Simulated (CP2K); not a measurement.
# GFN2-xTB run of CdH2O2 (Cd(OH)2)

Aim: the energy difference between two shapes of CdH2O2 (Cd(OH)2) at GFN2-xTB, from 2 runs. 

Program for the calculation: CP2K 2026.2.

3 further runs of the same task are left out: 1 that didn't finish, 2 set aside as unsound or not needed.

**1. The molecule**

CdH2O2: 5 atoms, total charge 0, spin state singlet. SMILES: `[OH][Cd][OH]`. The shape comes from GFN1-xTB, which is rough for such elements, and wasn't checked as a minimum.

Bond lengths: Cd1–O2 1.912 Å, Cd1–O4 1.913 Å, O2–H3 0.960 Å, O4–H5 0.960 Å. Angles: O2–Cd1–O4 178.8°, Cd1–O2–H3 109.7°, Cd1–O4–H5 110.0°.

**2. Energy and forces at GFN2-xTB**

molecule.xyz

```xyz
5

Cd     0.014030    -0.008910     0.004050
O      0.012050     0.026000     1.916220
H     -0.384340     0.844150     2.224620
O     -0.022050    -0.026980    -1.908260
H      0.380310    -0.834250    -2.236630
```

cp2k_ase.py

```python
import numpy as np
from ase.io import read
from ase.calculators.cp2k import CP2K

atoms = read("molecule.xyz")
atoms.set_cell([16.8, 17.7, 20.5])
atoms.center()
template = """
&FORCE_EVAL
 METHOD QS
 &DFT
  CHARGE 0
  MULTIPLICITY 1
  &QS
   METHOD XTB
   EPS_DEFAULT 1.0E-10
   &XTB
    GFN_TYPE TBLITE
    &TBLITE
     METHOD GFN2
    &END TBLITE
    CHECK_ATOMIC_CHARGES F
   &END XTB
  &END QS
  &POISSON
   PERIODIC NONE
   POISSON_SOLVER ANALYTIC
  &END POISSON
  &SCF
   SCF_GUESS ATOMIC
   EPS_SCF 1.0E-06
   MAX_SCF 150
   ADDED_MOS 2
   &DIAGONALIZATION
    ALGORITHM STANDARD
   &END DIAGONALIZATION
   &MIXING
    METHOD DIRECT_P_MIXING
    ALPHA 0.4
   &END MIXING
  &END SCF
  &PRINT
   &MOMENTS
    PERIODIC F
    REFERENCE COM
    MAX_MOMENT 1
   &END MOMENTS
   &MO ON
    ENERGIES T
    OCCUPATION_NUMBERS T
    NDIGITS 6
    &EACH
     QS_SCF 0
    &END EACH
    ADD_LAST NUMERIC
   &END MO
   &HIRSHFELD OFF
   &END HIRSHFELD
  &END PRINT
 &END DFT
 &SUBSYS
 &END SUBSYS
&END FORCE_EVAL
"""
calc = CP2K(command="cp2k.psmp -s", label="qs", inp=template, basis_set=None, basis_set_file=None, potential_file=None, pseudo_potential=None, xc=None, cutoff=None, max_scf=None, charge=None, uks=False,
            force_eval_method=None, print_level="LOW", poisson_solver=None, stress_tensor=False)
atoms.calc = calc
e = atoms.get_potential_energy()
f = atoms.get_forces()
print(f"energy = {e:.6f} eV")
print("forces (eV/angstrom):")
for s, v in zip(atoms.get_chemical_symbols(), f):
    print(f"{s:2s} {v[0]:10.5f} {v[1]:10.5f} {v[2]:10.5f}")
```

The run is started by

```console
$ OMP_NUM_THREADS=1 python cp2k_ase.py
```

What it wrote:

```text
energy = -263.686271 eV
forces (eV/angstrom):
Cd    0.00773   -0.00748   -0.00472
O    -0.01469    0.02012   -0.13014
H    -0.01632    0.03851    0.14341
O     0.00890   -0.01902    0.13316
H     0.01438   -0.03213   -0.14171
```

qs.out, cut to the lines that bear on the results:

```text
CP2K| version string:                                       CP2K version 2026.2
[...]
 GLOBAL| Method name                                                        CP2K
[...]
 GLOBAL| Run type                                                   ENERGY_FORCE
[...]
 *** WARNING in qs_kind_types.F:2330 :: Information provided in the input ***
 *** file regarding BASIS for KIND <Cd> will be ignored!                  ***
 *** WARNING in qs_kind_types.F:2330 :: Information provided in the input ***
 *** file regarding BASIS for KIND <O> will be ignored!                   ***
 *** WARNING in qs_kind_types.F:2330 :: Information provided in the input ***
 *** file regarding BASIS for KIND <H> will be ignored!                   ***
[...]
  *** SCF run converged in    19 steps ***
[...]
 ENERGY| Total FORCE_EVAL ( QS ) energy [hartree]             -9.690292570841125
[...]
```

Run time: 0.84 s. Hardware: 1 thread of Arm Neoverse V1, shared host.

**3. The distorted shape**

molecule.xyz

```xyz
5

Cd     0.002692     0.005711     0.003584
O      0.007332     0.049745     1.911954
H     -0.404011     0.882573     2.222346
O     -0.025885    -0.040896    -1.932164
H      0.374768    -0.818231    -2.235543
```

run.py

```python
import numpy as np
from ase.io import read
from ase.calculators.cp2k import CP2K

atoms = read("molecule.xyz")
atoms.set_cell([16.8, 17.7, 20.5])
atoms.center()
template = """
&FORCE_EVAL
  METHOD QS
  &DFT
    &QS
      METHOD XTB
      EPS_DEFAULT 1.0E-10
      &XTB
        GFN_TYPE TBLITE
        &TBLITE
          METHOD GFN2
        &END TBLITE
        CHECK_ATOMIC_CHARGES F
      &END XTB
    &END QS
    &POISSON
      PERIODIC NONE
      POISSON_SOLVER ANALYTIC
    &END POISSON
    ! SCF settings
    &SCF
      SCF_GUESS ATOMIC
      EPS_SCF 1.0E-06
      MAX_SCF 150
      ADDED_MOS 2
      &DIAGONALIZATION
        ALGORITHM STANDARD
      &END DIAGONALIZATION
      &MIXING
        METHOD DIRECT_P_MIXING
        ALPHA 0.4
      &END MIXING
    &END SCF
    &PRINT
      &MOMENTS
        PERIODIC F
        REFERENCE COM
        MAX_MOMENT 1
      &END MOMENTS
      &MO ON
        ENERGIES T
        OCCUPATION_NUMBERS T
        NDIGITS 6
        &EACH
          QS_SCF 0
        &END EACH
        ADD_LAST NUMERIC
      &END MO
      &HIRSHFELD OFF
      &END HIRSHFELD
    &END PRINT
  &END DFT
  ! atoms, cell and kinds
  &SUBSYS
  &END SUBSYS
&END FORCE_EVAL
"""
cp2k = CP2K(command="cp2k.psmp -s", label="run", inp=template, basis_set=None, basis_set_file=None, potential_file=None, pseudo_potential=None, xc=None, cutoff=None, max_scf=None, charge=None, uks=False,
            force_eval_method=None, print_level="LOW", poisson_solver=None, stress_tensor=False)
atoms.calc = cp2k
print("E / eV:", round(atoms.get_potential_energy(), 6))
forces = atoms.get_forces()
print(np.array2string(forces, precision=5, suppress_small=True))
print("largest force / (eV/A): %.4f" % np.linalg.norm(forces, axis=1).max())
```

The run is started by

```console
$ OMP_NUM_THREADS=1 python run.py
```

What it wrote:

```text
E / eV: -263.645502
[[ 0.00245 -0.00834 -0.21593]
 [-0.35283  0.70455  0.1707 ]
 [ 0.32236 -0.64713 -0.12183]
 [-0.75663  1.47837  0.90576]
 [ 0.78465 -1.52745 -0.73871]]
largest force / (eV/A): 1.8917
```

run.out, cut to the lines that bear on the results:

```text
CP2K| version string:                                       CP2K version 2026.2
[...]
 GLOBAL| Method name                                                        CP2K
[...]
 GLOBAL| Run type                                                   ENERGY_FORCE
[...]
 *** WARNING in qs_kind_types.F:2330 :: Information provided in the input ***
 *** file regarding BASIS for KIND <Cd> will be ignored!                  ***
 *** WARNING in qs_kind_types.F:2330 :: Information provided in the input ***
 *** file regarding BASIS for KIND <O> will be ignored!                   ***
 *** WARNING in qs_kind_types.F:2330 :: Information provided in the input ***
 *** file regarding BASIS for KIND <H> will be ignored!                   ***
[...]
  *** SCF run converged in    19 steps ***
[...]
 ENERGY| Total FORCE_EVAL ( QS ) energy [hartree]             -9.688794344694232
[...]
```

Wall time 0.8 s (1 thread of Arm Neoverse V1, shared host).

**4. Outcome**

At GFN2-xTB:

| quantity | value |
| --- | --- |
| first shape: total energy | -9.69029 Eh |
| first shape: dipole moment (from atomic charges alone) | 0.06 D |
| first shape: HOMO energy | -11.72 eV |
| first shape: LUMO energy | -7.69 eV |
| first shape: HOMO–LUMO gap | 4.03 eV |
| distorted shape: total energy | -9.68879 Eh |
| distorted shape: dipole moment (from atomic charges alone) | 0.12 D |
| distorted shape: HOMO energy | -11.72 eV |
| distorted shape: LUMO energy | -7.74 eV |
| distorted shape: HOMO–LUMO gap | 3.98 eV |
| energy change with the atoms displaced | 0.041 eV |

**Reading.** With the atoms displaced the energy rises by 0.04 eV (0.9 kcal/mol). The first shape isn't relaxed at this level, so the change isn't measured from a minimum. The dipole (first shape) comes from point charges on the atoms alone, without atomic dipoles, so it is partial. The dipole (distorted shape) comes from point charges on the atoms alone, without atomic dipoles, so it is partial.
